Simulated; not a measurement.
**C2H4ClNOSi: inputs that go wrong**

3 inputs were typed for C2H4ClNOSi. Each is run as it stands; the log then has to tell whether the result can be used.

Program: an electronic-structure code, Gaussian basis. Level of theory: the settings change from run to run. These are calculated values, not measurements.

**1. The relaxed structure**

The geometry comes from an earlier relaxation with PBE0-D4 in a triple-zeta def2 set; it is a stationary point, not always the lowest conformer.

SMILES `CO[SiH](Cl)C#N`, 10 atoms, charge 0, spin multiplicity 1.

Atoms are counted from 1 here; the program's logs count them from 0.

Bond lengths: C1–O2 1.418 Å, C1–H7 1.089 Å, C1–H8 1.093 Å, C1–H9 1.094 Å, O2–Si3 1.611 Å, Si3–Cl4 2.037 Å, Si3–C5 1.852 Å, Si3–H10 1.467 Å, C5–N6 1.152 Å. Angles: O2–C1–H7 107.6°, O2–C1–H8 110.7°, O2–C1–H9 111.0°, H7–C1–H8 109.2°, H7–C1–H9 109.1°, H8–C1–H9 109.3°, C1–O2–Si3 126.3°, O2–Si3–Cl4 112.8°, O2–Si3–C5 108.9°, O2–Si3–H10 108.8°, Cl4–Si3–C5 105.5°, Cl4–Si3–H10 110.6°, C5–Si3–H10 110.3°, Si3–C5–N6 178.1°.

**2. Input 1**

The input, in.yaml:

```yaml
crystal:
  periodic: [false, false, false]
  atoms:
    - {symbol: C, position_ang: [-0.469766, -1.478289, 1.235845]}
    - {symbol: O, position_ang: [0.957119, -0.783416, 0.446177]}
    - {symbol: Si, position_ang: [0.952963, 0.554061, -1.059662]}
    - {symbol: Cl, position_ang: [-0.178960, -0.332166, -3.160838]}
    - {symbol: C, position_ang: [-0.288721, 2.399611, -0.419883]}
    - {symbol: N, position_ang: [-1.058631, 3.532777, 0.022416]}
    - {symbol: H, position_ang: [-0.034582, -2.237448, 2.279151]}
    - {symbol: H, position_ang: [-1.165560, -2.269012, 0.365784]}
    - {symbol: H, position_ang: [-1.293439, -0.495967, 1.711110]}
    - {symbol: H, position_ang: [2.683329, 1.045723, -1.416599]}
basis:
  gaussian: {orbitals: def2-SVP}
magnetization: {spin_polarized: true, initial_magnetization: 1}
hamiltonian: {xc: {name: r2SCAN0}}
```

On the command line:

```sh
$ dft run in.yaml --threads 4 --pin off --events-out ev --progress --plain --max-ram 10444MiB
```

Standard output:

```text
Error: a molecule whose nuclei and cores have a total charge of 62 cannot have a net charge of 0 together with 1 unpaired electrons
```

Wall time 0.05 s (4 threads of Arm Neoverse V1, shared host).

Diagnosis: Refused before any calculation. The number of unpaired electrons doesn't fit the electron count. Its coordinates are also moved off the relaxed structure. To mend it, make charge and initial_magnetization agree: an even electron count takes an even number of unpaired electrons.

**3. Input 2**

The input, in.yaml:

```yaml
crystal:
  periodic: [false, false, false]
  atoms:
    - {symbol: C, position_ang: [-0.360780, -1.135326, 0.949129]}
    - {symbol: Xx, position_ang: [0.735067, -0.601663, 0.342664]}
    - {symbol: Si, position_ang: [0.731876, 0.425519, -0.813821]}
    - {symbol: Cl, position_ang: [-0.137442, -0.255103, -2.427523]}
    - {symbol: C, position_ang: [-0.221738, 1.842901, -0.322470]}
    - {symbol: N, position_ang: [-0.813028, 2.713173, 0.017216]}
    - {symbol: H, position_ang: [-0.026559, -1.718360, 1.750388]}
    - {symbol: H, position_ang: [-0.895150, -1.742601, 0.280922]}
    - {symbol: H, position_ang: [-0.993361, -0.380903, 1.314133]}
    - {symbol: H, position_ang: [2.060797, 0.803116, -1.087948]}
basis:
  gaussian: {orbitals: def2-mTZVPP}
magnetization: {spin_polarized: true, initial_magnetization: 2}
hamiltonian: {xc: {name: BHLYP}, dispersion: d3bjatm}
output: {forces: true}
```

Launched as before.

Standard output:

```text
Error: YAML parse error: error: line 5 column 16: `Xx` is not an element symbol (H … Og, case-exact)
 --> <input>:5:16
  |
3 |   atoms:
4 |     - {symbol: C, position_ang: [-0.360780, -1.135326, 0.949129]}
5 |     - {symbol: Xx, position_ang: [0.735067, -0.601663, 0.342664]}
  |                ^ `Xx` is not an element symbol (H … Og, case-exact)
6 |     - {symbol: Si, position_ang: [0.731876, 0.425519, -0.813821]}
7 |     - {symbol: Cl, position_ang: [-0.137442, -0.255103, -2.427523]}
  |
```

It took 0.05 s on 4 threads of Arm Neoverse V1, shared host.

Diagnosis: Refused before any calculation. An element symbol is wrong. It also asks for charge 0 and multiplicity 3, another species or state than the molecule above. Its coordinates are also moved off the relaxed structure. To mend it, correct the symbol, and set charge and spin to those of the species named.

**4. Input 3**

The input, in.yaml:

```yaml
crystal:
  periodic: [false, false, false]
  atoms:
    - {symbol: C, position_ang: [-0.271338, -1.348623, 1.017415]}
    - {symbol: O, position_ang: [0.987314, -0.659793, 0.626596]}
    - {symbol: Si, position_ang: [0.653660, 0.338766, -0.757166]}
    - {symbol: Cl, position_ang: [-0.227587, -0.159238, -2.384590]}
    - {symbol: C, position_ang: [-0.121859, 1.837638, -0.320273]}
    - {symbol: N, position_ang: [-0.837604, 2.968959, -0.032288]}
    - {symbol: H, position_ang: [-0.158935, -1.806460, 1.766507]}
    - {symbol: H, position_ang: [-0.888661, -1.902464, 0.405372]}
    - {symbol: H, position_ang: [-0.917181, -0.215876, 1.220597]}
    - {symbol: H, position_ang: [2.199949, 0.773071, -1.123812]}
basis:
  gaussian: {orbitals: 6-31G}
total_charge: 1
magnetization: {spin_polarized: true, initial_magnetization: 1}
hamiltonian: {xc: {name: M06-2X}}
scf: {lower_state_search: off}
```

Same command.

Standard output:

```text
Error: YAML parse error: error: line 18 column 19: hamiltonian.xc: no functional is named "M06-2X"; the names, which are not case-sensitive, are SVWN5, SPW92, PBE, PBE0, PBEsol, revPBE, revPBE0, RPBE, rPW86-PBE, HSE06, wPBEh, LC-wPBE, HISS, HF, BLYP, B3LYP, B3LYP5, BHLYP, CAM-B3LYP, r2SCAN, r2SCANh, r2SCAN0, r2SCAN50, B97, wB97, wB97X, wB97X-V, B97M-V, wB97M-V, B2PLYP, B2GP-PLYP, PBE0-DH, PBE-QIDH
  --> <input>:18:19
   |
16 | total_charge: 1
17 | magnetization: {spin_polarized: true, initial_magnetization: 1}
18 | hamiltonian: {xc: {name: M06-2X}}
   |                   ^ hamiltonian.xc: no functional is named "M06-2X"; the names, which are not case-sensitive, are SVWN5, SPW92, PBE, PBE0, PBEsol, revPBE, revPBE0, RPBE, rPW86-PBE, HSE06, wPBEh, LC-wPBE, HISS, HF, BLYP, B3LYP, B3LYP5, BHLYP, CAM-B3LYP, r2SCAN, r2SCANh, r2SCAN0, r2SCAN50, B97, wB97, wB97X, wB97X-V, B97M-V, wB97M-V, B2PLYP, B2GP-PLYP, PBE0-DH, PBE-QIDH
19 | scf: {lower_state_search: off}
   |
```

Run time: 0.05 s. Hardware: 4 threads of Arm Neoverse V1, shared host.

Diagnosis: The program refused the input. The method's name isn't one that the program takes here. It also asks for charge 1 and multiplicity 2, another species or state than the molecule above. Its coordinates are also moved off the relaxed structure. To mend it, name a functional that the program knows, and set charge and spin to those of the species named.

**5. Summary**

```
input              level    ended                                                            cause    time
    1   r2SCAN0/def2-SVP  refused  the number of unpaired electrons doesn't fit the electron count  0.05 s
    2  BHLYP/def2-mTZVPP  refused                                       an element symbol is wrong  0.05 s
    3       M06-2X/6-31G  refused          the method's name isn't one that the program takes here  0.05 s
```

In words: 3 refused. A refusal costs next to no computing time.
